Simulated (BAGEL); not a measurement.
# CH3B2Br (SMILES BrC1BB1) at HF/6-31G(d) (density fitting with qzvpp-jkfit, spherical functions)

Aim: the energy change on altering one bond length of CH3B2Br at HF/6-31G* (density fitting with qzvpp-jkfit, spherical functions), from 2 runs. 

Program for the calculation: BAGEL 1.2.2.

4 further runs of the same task are left out: 4 that didn't finish. Runs told in other sessions of the task aren't counted.

**1. The structure to begin with**

CH3B2Br has 7 atoms, charge 0, and is taken as a singlet. As SMILES, `BrC1BB1`. The coordinates come from a PBE0-D4/def2-TZVP relaxation.

Bond lengths: Br1–C2 1.896 Å, C2–B3 1.445 Å, C2–B4 1.604 Å, B3–B4 1.560 Å, C2–H5 1.154 Å, B3–H6 1.178 Å, B4–H7 1.187 Å. Some angles: Br1–C2–B3 141.4°, Br1–C2–B4 157.3°, B3–C2–B4 61.3°, C2–B3–B4 64.4°, C2–B4–B3 54.3°, Br1–C2–H5 98.5°, B3–C2–H5 120.1°, B4–C2–H5 58.8°, C2–B3–H6 140.1°, B4–B3–H6 155.5°.

**2. A single-point energy at HF/6-31G(d) (density fitting with qzvpp-jkfit, spherical functions)**

The input, input.json:

```json
{ "bagel" : [

{
  "title" : "molecule",
  "basis" : "6-31gs.json",
  "df_basis" : "qzvpp-jkfit",
  "angstrom" : true,
  "geometry" : [
    { "atom" : "Br", "xyz" : [   -2.218900,   -1.008100,   -0.537700 ] },
    { "atom" : "C", "xyz" : [   -0.548400,   -0.233600,   -0.085800 ] },
    { "atom" : "B", "xyz" : [    0.110800,    0.489700,    0.976800 ] },
    { "atom" : "B", "xyz" : [    0.987200,    0.189600,   -0.278500 ] },
    { "atom" : "H", "xyz" : [    0.027700,   -0.495600,   -1.050400 ] },
    { "atom" : "H", "xyz" : [   -0.112900,    0.921700,    2.050200 ] },
    { "atom" : "H", "xyz" : [    1.815700,    0.068500,   -1.120300 ] }
  ]
},
{
  "title" : "hf"
},
{
  "title" : "print",
  "file" : "orbitals.molden",
  "orbitals" : true
}

]}
```

The basis set 6-31G* is read from a file made from the Basis Set Exchange's data (not shown).

Command:

```console
BAGEL_NUM_THREADS=1 BAGEL input.json > input.out
```

What it wrote:

```text
* using 1 threads per process

  ===============================================================
  ===============================================================

  *** Geometry ***

  { "atom" : "Br", "xyz" : [     -4.193113,     -1.905033,     -1.016106 ] },
  { "atom" : "C", "xyz" : [     -1.036326,     -0.441440,     -0.162139 ] },
  { "atom" : "B", "xyz" : [      0.209382,      0.925399,      1.845884 ] },
  { "atom" : "B", "xyz" : [      1.865538,      0.358292,     -0.526289 ] },
  { "atom" : "H", "xyz" : [      0.052345,     -0.936548,     -1.984968 ] },
  { "atom" : "H", "xyz" : [     -0.213350,      1.741761,      3.874317 ] },
  { "atom" : "H", "xyz" : [      3.431176,      0.129446,     -2.117060 ] },

  Number of auxiliary basis functions:      545

  Since a DF basis is specified, we compute 2- and 3-index integrals:
    o Being stored without compression. Storage requirement is 0.028 GB

  Number of basis functions:       80
  Number of electrons      :       54

    * METHOD: MOLECULE                             0.26

  *** RHF ***

  === Nuclear Repulsion ===
   176.6546571068

      * DIIS with orbital gradients will be used.

  === RHF iteration (6-31gs.json) ===
      0      -2660.88142299          0.01253387           0.06
      1      -2660.95537120          0.00384977           0.06
      2      -2660.96306260          0.00134588           0.06
      3      -2660.96446989          0.00045493           0.06
      4      -2660.96464557          0.00020265           0.06
      5      -2660.96469983          0.00005700           0.06
      6      -2660.96470611          0.00001700           0.06
      7      -2660.96470652          0.00000635           0.06
      8      -2660.96470656          0.00000276           0.06
      9      -2660.96470657          0.00000096           0.06
     10      -2660.96470657          0.00000052           0.06
     11      -2660.96470657          0.00000017           0.06
     12      -2660.96470657          0.00000006           0.06
     13      -2660.96470657          0.00000002           0.06
     14      -2660.96470657          0.00000001           0.06
    * SCF iteration converged.

    * Permanent dipole moment:
           (   -0.417864,     0.093650,     0.495023) a.u.

    * METHOD: HF                                   1.07

    * METHOD: PRINT                                0.01

  ===============================================================
```

It took 1.6 s on 1 thread of Arm Neoverse V2, shared host; peak memory 0.12 GiB.

**3. The distorted shape, same level**

The input, hf.json:

```json
{ "bagel": [

{
  "title": "molecule",
  "basis": "6-31gs.json",
  "df_basis": "qzvpp-jkfit",
  "angstrom": "true",
  "geometry": [
    { "atom": "Br", "xyz": [      -2.720017,      -1.240435,      -0.673261 ] },
    { "atom": "C", "xyz": [      -0.548400,      -0.233600,      -0.085800 ] },
    { "atom": "B", "xyz": [       0.110800,       0.489700,       0.976800 ] },
    { "atom": "B", "xyz": [       0.987200,       0.189600,      -0.278500 ] },
    { "atom": "H", "xyz": [       0.027700,      -0.495600,      -1.050400 ] },
    { "atom": "H", "xyz": [      -0.112900,       0.921700,       2.050200 ] },
    { "atom": "H", "xyz": [       1.815700,       0.068500,      -1.120300 ] }
  ]
},

{
  "title": "hf"
},

{
  "title": "print",
  "file": "orbitals.molden",
  "orbitals": "true"
}

]}
```

The basis set 6-31G* is read from a file made from the Basis Set Exchange's data (not shown).

Command:

```console
BAGEL_NUM_THREADS=1 BAGEL hf.json > hf.out
```

What it wrote:

```text
* using 1 threads per process

  ===============================================================
  ===============================================================

  *** Geometry ***

  { "atom" : "Br", "xyz" : [     -5.140087,     -2.344082,     -1.272279 ] },
  { "atom" : "C", "xyz" : [     -1.036326,     -0.441440,     -0.162139 ] },
  { "atom" : "B", "xyz" : [      0.209382,      0.925399,      1.845884 ] },
  { "atom" : "B", "xyz" : [      1.865538,      0.358292,     -0.526289 ] },
  { "atom" : "H", "xyz" : [      0.052345,     -0.936548,     -1.984968 ] },
  { "atom" : "H", "xyz" : [     -0.213350,      1.741761,      3.874317 ] },
  { "atom" : "H", "xyz" : [      3.431176,      0.129446,     -2.117060 ] },

  Number of auxiliary basis functions:      545

  Since a DF basis is specified, we compute 2- and 3-index integrals:
    o Being stored without compression. Storage requirement is 0.028 GB

  Number of basis functions:       80
  Number of electrons      :       54

    * METHOD: MOLECULE                             0.26

  *** RHF ***

  === Nuclear Repulsion ===
   152.5695241505

      * DIIS with orbital gradients will be used.

  === RHF iteration (6-31gs.json) ===
      0      -2660.81167849          0.01188492           0.06
      1      -2660.89306016          0.00508521           0.06
      2      -2660.90712664          0.00227248           0.06
      3      -2660.91091219          0.00069977           0.06
      4      -2660.91163222          0.00037224           0.06
      5      -2660.91188055          0.00021427           0.06
      6      -2660.91194105          0.00009068           0.06
      7      -2660.91195276          0.00002598           0.06
      8      -2660.91195375          0.00000797           0.07
      9      -2660.91195386          0.00000319           0.06
     10      -2660.91195388          0.00000131           0.06
     11      -2660.91195388          0.00000054           0.06
     12      -2660.91195388          0.00000022           0.06
     13      -2660.91195388          0.00000012           0.06
     14      -2660.91195389          0.00000005           0.06
     15      -2660.91195389          0.00000002           0.06
     16      -2660.91195388          0.00000001           0.06
    * SCF iteration converged.

    * Permanent dipole moment:
           (   -1.403991,    -0.367274,     0.219840) a.u.

    * METHOD: HF                                   1.26

    * METHOD: PRINT                                0.01

  ===============================================================
```

It took 1.7 s on 1 thread of Arm Neoverse V2, shared host; peak memory 0.13 GiB.

**4. Results**

Level: HF/6-31G* (density fitting with qzvpp-jkfit, spherical functions).

| quantity | value |
| --- | --- |
| first shape: total energy | -2660.96471 Eh |
| first shape: dipole moment | 1.66 D |
| first shape: HOMO energy | -10.07 eV |
| first shape: LUMO energy | 3.10 eV |
| first shape: HOMO–LUMO gap | 13.16 eV |
| distorted shape: total energy | -2660.91195 Eh |
| distorted shape: dipole moment | 3.73 D |
| distorted shape: HOMO energy | -10.37 eV |
| distorted shape: LUMO energy | -0.39 eV |
| distorted shape: HOMO–LUMO gap | 9.98 eV |
| energy change with the Br1–C2 bond stretched from 1.896 to 2.465 Å | 1.435 eV |

What this shows: With the Br1–C2 bond stretched from 1.896 to 2.465 Å the energy rises by 1.44 eV (139 kJ/mol). The first shape isn't relaxed at this level, so the change isn't measured from a minimum.
